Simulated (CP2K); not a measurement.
# C6H6O (vinylfuran): B3LYP/6-31G(d) (spherical functions)

What is the energy change on altering one bond length of C6H6O (vinylfuran) at B3LYP/6-31G* (spherical functions)? 

The calculation is run with CP2K 2026.2.

## 1. The system as given

C6H6O has 13 atoms, charge 0, and is taken as a singlet. SMILES: `C=Cc1ccco1`. The coordinates come from a PBE0-D4/def2-TZVP relaxation. This is one conformer, not always the lowest.

Bond lengths: C1–C2 1.332 Å, C2–C3 1.437 Å, C3–C4 1.364 Å, C4–C5 1.422 Å, C5–C6 1.354 Å, C3–O7 1.358 Å, C6–O7 1.349 Å, C1–H8 1.083 Å, C1–H9 1.082 Å, C2–H10 1.086 Å, C4–H11 1.078 Å, C5–H12 1.078 Å, C6–H13 1.077 Å. Some angles: C1–C2–C3 125.7°, C2–C3–C4 131.7°, C2–C3–O7 118.9°, C4–C3–O7 109.4°, C3–C4–C5 106.6°, C4–C5–C6 105.8°, C5–C6–O7 110.7°, C3–O7–C6 107.4°, C1–C2–H10 120.0°, C3–C2–H10 114.3°.

## 2. A single-point energy at B3LYP/6-31G(d) (spherical functions)

The input, qs.inp:

```
&FORCE_EVAL
  METHOD QUICKSTEP
  &DFT
    BASIS_SET_FILE_NAME ./6_31gs.basis
    POTENTIAL_FILE_NAME POTENTIAL
    &QS
      METHOD GAPW
      EPS_DEFAULT 1.0E-10
    &END
    &MGRID
      CUTOFF 280
      REL_CUTOFF 50
      NGRIDS 4
    &END
    &POISSON
      PERIODIC NONE
      POISSON_SOLVER MULTIPOLE
    &END
    &SCF
      SCF_GUESS ATOMIC
      EPS_SCF 1.0E-07
      MAX_SCF 100
      ADDED_MOS 5
      &DIAGONALIZATION
        ALGORITHM STANDARD
      &END
      &MIXING
        METHOD DIRECT_P_MIXING
        ALPHA 0.4
      &END
    &END
    &XC
      &XC_FUNCTIONAL
        &HYB_GGA_XC_B3LYP
        &END
      &END
      &HF
        FRACTION 0.2
        &SCREENING
          EPS_SCHWARZ 1.0E-10
        &END
        &MEMORY
          MAX_MEMORY 1050
        &END
      &END
    &END
    &PRINT
      &MOMENTS
        PERIODIC F
        REFERENCE COM
        MAX_MOMENT 1
      &END
      &MO ON
        ENERGIES T
        OCCUPATION_NUMBERS T
        NDIGITS 6
        &EACH
          QS_SCF 0
        &END
        ADD_LAST NUMERIC
      &END
      &LOWDIN ON
      &END
      &HIRSHFELD OFF
      &END
    &END
  &END
  &SUBSYS
    &CELL
      ABC 11.8 10.7 11.7
      PERIODIC NONE
    &END
    &COORD
      C      1.598400     0.733400     1.772100
      C      1.254100    -0.233100     0.921900
      C      0.143000    -0.191300     0.011000
      C     -0.316800    -1.095400    -0.901000
      C     -1.454700    -0.508100    -1.518200
      C     -1.603500     0.706800    -0.938200
      O     -0.645400     0.913600    -0.011500
      H      1.036900     1.657700     1.835900
      H      2.453300     0.619900     2.426000
      H      1.834100    -1.149900     0.878500
      H      0.113200    -2.064000    -1.101100
      H     -2.078900    -0.930600    -2.289000
      H     -2.313300     1.506300    -1.071600
    &END
    &TOPOLOGY
      &CENTER_COORDINATES
      &END
    &END
    &KIND C
      BASIS_SET 6-31Gs
      POTENTIAL ALL
      LEBEDEV_GRID 194
      RADIAL_GRID 100
    &END
    &KIND O
      BASIS_SET 6-31Gs
      POTENTIAL ALL
      LEBEDEV_GRID 194
      RADIAL_GRID 100
    &END
    &KIND H
      BASIS_SET 6-31Gs
      POTENTIAL ALL
      LEBEDEV_GRID 194
      RADIAL_GRID 100
    &END
  &END
&END
&GLOBAL
  PROJECT_NAME qs
  RUN_TYPE ENERGY
  PRINT_LEVEL MEDIUM
&END
```

Run with:

```bash
$ OMP_NUM_THREADS=1 cp2k.psmp -i qs.inp > qs.out 2>&1
```

The program printed:

```text
CP2K| version string:                                       CP2K version 2026.2
[...]
 GLOBAL| Method name                                                        CP2K
[...]
 GLOBAL| Run type                                                         ENERGY
[...]
 DFT| Spin restricted Kohn-Sham (RKS) calculation                            RKS
 DFT| Multiplicity                                                             1
[...]
 DFT| Charge                                                                   0
[...]
 FUNCTIONAL| HYB_GGA_XC_B3LYP:
[...]
 QS| Method:                                                                GAPW
[...]
 QS| Density cutoff [a.u.]:                                                140.0
[...]
 QS| Relative density cutoff [a.u.]:                                        25.0
[...]
                             - Atoms:                                         13
[...]
                             - Spherical basis functions:                    110
[...]
 Number of electrons:                                                         50
[...]
     1 P_Mix/Diag. 0.40E+00    6.8     0.55091699      -309.1984421831 -3.09E+02
[...]
    17 DIIS/Diag.  0.42E-07    2.2     0.00000001      -307.4196578315 -1.71E-13
  *** SCF run converged in    17 steps ***
[...]
  Overlap energy of the core charge distribution:               0.00001810750798
  Self energy of the core charge distribution:               -256.04944369539214
  Core Hamiltonian energy:                                    -47.08585651881978
  Hartree energy:                                              95.13837810875428
  Exchange-correlation energy:                                -13.99397170234990
  Hartree-Fock Exchange energy:                                -8.29968160355820
[...]
                     Mulliken Population Analysis
 #  Atom  Element  Kind  Atomic population                           Net charge
       1     C        1          6.350828                             -0.350828
       2     C        1          6.112570                             -0.112570
       3     C        1          5.676499                              0.323501
       4     C        1          6.206886                             -0.206886
       5     C        1          6.176014                             -0.176014
       6     C        1          5.920911                              0.079089
       7     O        2          8.418002                             -0.418002
       8     H        3          0.846450                              0.153550
       9     H        3          0.858523                              0.141477
      10     H        3          0.864108                              0.135892
      11     H        3          0.861444                              0.138556
      12     H        3          0.860175                              0.139825
[...]
  Dipole moment [Debye]
    X= -0.2787653E+00 Y= -0.4962078E+00 Z= -0.5195476E+00  Total=      0.7706244
 ENERGY| Total FORCE_EVAL ( QS ) energy [hartree]           -307.419657831485893
[...]
```

It took 44 s on 1 thread of Intel Xeon Platinum 8488C (Sapphire Rapids), shared host; peak memory 0.84 GiB.

## 3. The distorted shape at the same level

The input, molecule.xyz:

```xyz
13

C      1.953290     0.333661     1.838798
C      1.608990    -0.632839     0.988598
C      0.497890    -0.591039     0.077698
C      0.038090    -1.495139    -0.834302
C     -1.099810    -0.907839    -1.451502
C     -1.248610     0.307061    -0.871502
O     -0.290510     0.513861     0.055198
H      1.391790     1.257961     1.902598
H      2.808190     0.220161     2.492698
H      2.188990    -1.549639     0.945198
H      0.468090    -2.463739    -1.034402
H     -1.724010    -1.330339    -2.222302
H     -2.313300     1.506300    -1.071600
```

The input, qs.inp:

```
&FORCE_EVAL
 METHOD QS
 &DFT
  BASIS_SET_FILE_NAME ./6_31gs.basis
  POTENTIAL_FILE_NAME POTENTIAL
  &QS
   METHOD GAPW
   EPS_DEFAULT 1.0E-10
  &END QS
  &MGRID
   CUTOFF 280
   REL_CUTOFF 50
   NGRIDS 4
  &END MGRID
  &POISSON
   PERIODIC NONE
   POISSON_SOLVER MULTIPOLE
  &END POISSON
  &SCF
   SCF_GUESS ATOMIC
   EPS_SCF 1.0E-07
   MAX_SCF 80
   ADDED_MOS 5
   &DIAGONALIZATION
    ALGORITHM STANDARD
   &END DIAGONALIZATION
   &MIXING
    METHOD DIRECT_P_MIXING
    ALPHA 0.4
   &END MIXING
  &END SCF
  &XC
   &XC_FUNCTIONAL
    &HYB_GGA_XC_B3LYP
    &END HYB_GGA_XC_B3LYP
   &END XC_FUNCTIONAL
   &HF
    FRACTION 0.2
    &SCREENING
     EPS_SCHWARZ 1.0E-10
    &END SCREENING
    &MEMORY
     MAX_MEMORY 1050
    &END MEMORY
   &END HF
  &END XC
  &PRINT
   &MOMENTS
    PERIODIC F
    REFERENCE COM
    MAX_MOMENT 1
   &END MOMENTS
   &MO ON
    ENERGIES T
    OCCUPATION_NUMBERS T
    NDIGITS 6
    &EACH
     QS_SCF 0
    &END EACH
    ADD_LAST NUMERIC
   &END MO
   &LOWDIN ON
   &END LOWDIN
   &HIRSHFELD OFF
   &END HIRSHFELD
  &END PRINT
 &END DFT
 &SUBSYS
  &CELL
   ABC 12.1 11 11.7
   PERIODIC NONE
  &END CELL
  &TOPOLOGY
   COORD_FILE_NAME molecule.xyz
   COORD_FILE_FORMAT XYZ
   &CENTER_COORDINATES
   &END CENTER_COORDINATES
  &END TOPOLOGY
  &KIND C
   BASIS_SET 6-31Gs
   POTENTIAL ALL
   LEBEDEV_GRID 194
   RADIAL_GRID 100
  &END KIND
  &KIND O
   BASIS_SET 6-31Gs
   POTENTIAL ALL
   LEBEDEV_GRID 194
   RADIAL_GRID 100
  &END KIND
  &KIND H
   BASIS_SET 6-31Gs
   POTENTIAL ALL
   LEBEDEV_GRID 194
   RADIAL_GRID 100
  &END KIND
 &END SUBSYS
&END FORCE_EVAL

&GLOBAL
 PROJECT_NAME qs
 RUN_TYPE ENERGY
 PRINT_LEVEL MEDIUM
&END GLOBAL
```

Run with:

```bash
$ OMP_NUM_THREADS=1 cp2k.psmp -i qs.inp > qs.out 2>&1
```

The program printed, shortened:

```text
CP2K| version string:                                       CP2K version 2026.2
[...]
 GLOBAL| Method name                                                        CP2K
[...]
 GLOBAL| Run type                                                         ENERGY
[...]
 DFT| Spin restricted Kohn-Sham (RKS) calculation                            RKS
 DFT| Multiplicity                                                             1
[...]
 DFT| Charge                                                                   0
[...]
 FUNCTIONAL| HYB_GGA_XC_B3LYP:
[...]
 QS| Method:                                                                GAPW
[...]
 QS| Density cutoff [a.u.]:                                                140.0
[...]
 QS| Relative density cutoff [a.u.]:                                        25.0
[...]
                             - Atoms:                                         13
[...]
                             - Spherical basis functions:                    110
[...]
 Number of electrons:                                                         50
[...]
     1 P_Mix/Diag. 0.40E+00    6.6     0.53946813      -309.0284114217 -3.09E+02
[...]
    17 DIIS/Diag.  0.15E-06    2.4     0.00000007      -307.3383983726 -3.41E-13
  *** SCF run converged in    17 steps ***
[...]
  Overlap energy of the core charge distribution:               0.00001689425688
  Self energy of the core charge distribution:               -256.04944369539214
  Core Hamiltonian energy:                                    -47.41217353828635
  Hartree energy:                                              95.43978672415342
  Exchange-correlation energy:                                -13.88881307743955
  Hartree-Fock Exchange energy:                                -8.26737152033650
[...]
                     Mulliken Population Analysis
 #  Atom  Element  Kind  Atomic population                           Net charge
       1     C        1          6.350236                             -0.350236
       2     C        1          6.108661                             -0.108661
       3     C        1          5.680883                              0.319117
       4     C        1          6.202453                             -0.202453
[...]
  Dipole moment [Debye]
    X= -0.2439355E-01 Y= -0.7086723E+00 Z= -0.4293114E+00  Total=      0.8289269
 ENERGY| Total FORCE_EVAL ( QS ) energy [hartree]           -307.338398372581992
[...]
```

Wall time 48 s (1 thread of Intel Xeon Platinum 8488C (Sapphire Rapids), shared host); peak memory 0.93 GiB.

## 4. Outcome

Level: B3LYP/6-31G* (spherical functions).

```
                                                          quantity          value
                                         first shape: total energy  -307.41966 Eh
                                        first shape: dipole moment         0.77 D
                                          first shape: HOMO energy       -5.60 eV
                                          first shape: LUMO energy       -0.58 eV
                                        first shape: HOMO–LUMO gap        5.02 eV
                                     distorted shape: total energy  -307.33840 Eh
                                    distorted shape: dipole moment         0.83 D
                                      distorted shape: HOMO energy       -5.68 eV
                                      distorted shape: LUMO energy       -0.64 eV
                                    distorted shape: HOMO–LUMO gap        5.04 eV
energy change with the C6–H13 bond stretched from 1.077 to 1.616 Å       2.211 eV
```

In words: With the C6–H13 bond stretched from 1.077 to 1.616 Å the energy rises by 2.21 eV (51 kcal/mol). The first shape isn't relaxed at this level, so the change isn't measured from a minimum.
